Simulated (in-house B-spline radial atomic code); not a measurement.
# Lr⁶⁷⁺: excited configurations

How much energy does it take to promote electrons of Lr⁶⁷⁺ to other shells? Each configuration is solved by itself and compared with the reference.

Program: in-house B-spline radial atomic code version 1. Level of theory: non-relativistic Hartree-Fock, average of configuration, point nucleus, basis-set limit. These are calculated values, not measurements, unless marked.

### 1 Starting point

```
element       : lawrencium (Z = 103)
charge        : +67
electrons     : 36
configuration : [Ar] 3d10 4s2 4p6
Hamiltonian   : non-relativistic
nucleus       : point
```

The outer shells:

[Ar] 3d10 4s2 4p6
```
[Ar] core
3d [↑↓][↑↓][↑↓][↑↓][↑↓]
4s [↑↓]
4p [↑↓][↑↓][↑↓]
```

The run's settings:

```ini
Z = 103
electrons = 36.0
configuration = [Ar] 3d10 4s2 4p6
hamiltonian = nr
method = hf
spin_polarised = False
```

From the earlier run of the reference: total energy -29645.671965 hartree. Levels, eight at most:

```csv
orbital,occupation,energy (eV),<r> (bohr)
1s,2,-131980.3,0.01467
2s,2,-27031.0,0.06101
2p,6,-26361.3,0.05141
3s,2,-9992.74,0.1474
3p,6,-9673.01,0.1392
3d,10,-9093.55,0.1202
4s,2,-5018.90,0.2824
4p,6,-4856.11,0.2774
```

### 2 Run with [Ne] 3s2 3p5 3d10 4s2 4p5 5s1 6f1

The run's settings:

```ini
Z = 103
electrons = 36.0
configuration = [Ne] 3s2 3p5 3d10 4s2 4p5 5s1 6f1
hamiltonian = nr
method = hf
spin_polarised = False
```

The program writes no log. Results of the run, from its result record (rounded, main fields):

```text
status: converged
scf [iteration, energy, orbital gradient]:
  - [1, -29085.2452139, 314.0]
  - [2, -27966.5610111, 30.3]
  - [3, -28663.5456271, 149.0]
  - [4, -28445.0008915, 23.0]
  - [5, -29264.5437014, 110.0]
  - [6, -29270.0618481, 7.4]
  - [7, -29285.5921592, 3.12]
  - [8, -29289.5355546, 0.797]
  - [9, -29289.5656957, 0.54]
  - [10, -29289.5648162, 0.375]
  - [11, -29289.5662057, 0.238]
  - [12, -29289.5664845, 0.0928]
  - [13, -29289.5665612, 0.0372]
  - [14, -29289.5665681, 0.000369]
  - [15, -29289.5665682, 0.00141]
  - [16, -29289.5665682, 1.21e-06]
  - [17, -29289.5665682, 3.41e-07]
energy [hartree]: {"total": -29289.5665682, "kinetic": 29289.566576, "nuclear": -62887.9066515, "coulomb": 4639.61823813, "exact_exchange": -330.844730833}
orbitals [hartree, bohr; first row names the columns]:
  - ["name", "occ", "eps", "<r>"]
  - ["1s", 2.0, -4858.7432, 0.014668]
  - ["2s", 2.0, -1000.4493, 0.06096]
  - ["2p", 6.0, -976.01902, 0.051419]
  - ["3s", 2.0, -371.91826, 0.14696]
  - ["3p", 5.0, -337.7486, 0.12891]
  - ["3d", 10.0, -339.77075, 0.11966]
  - ["4s", 2.0, -187.10192, 0.28036]
  - ["4p", 5.0, -204.42668, 0.28482]
  - ["5s", 1.0, -111.753, 0.461]
  - ["6f", 1.0, -67.916814, 0.66366]
sum_r [bohr^k]: {"-1": 610.5622, "1": 5.704304, "2": 1.693404}
energy_minus_base [hartree]: 356.105397
```

It took 0.24 s on 1 thread, shared host.

energy_minus_base is the energy less that of the reference run.

### 3 The excitation energies

| net move | configuration | energy above the reference (eV) | largest <r> (bohr) |
| --- | --- | --- | --- |
| 3p, 4p → 5s, 6f | [Ne] 3s2 3p5 3d10 4s2 4p5 5s1 6f1 | 9690.12 | 0.664 |

**Reading.** The promotion costs 9690.12 eV. Koopmans' estimate of the ionisation threshold is 4856.11 eV; 1 configuration exceeds it by over 2 % and could autoionise. Two partly filled shells share a symmetry and can mix in the average, which may lower the energy, for: 3p, 4p → 5s, 6f. These are averages over configurations, without correlation, not spectroscopic levels.
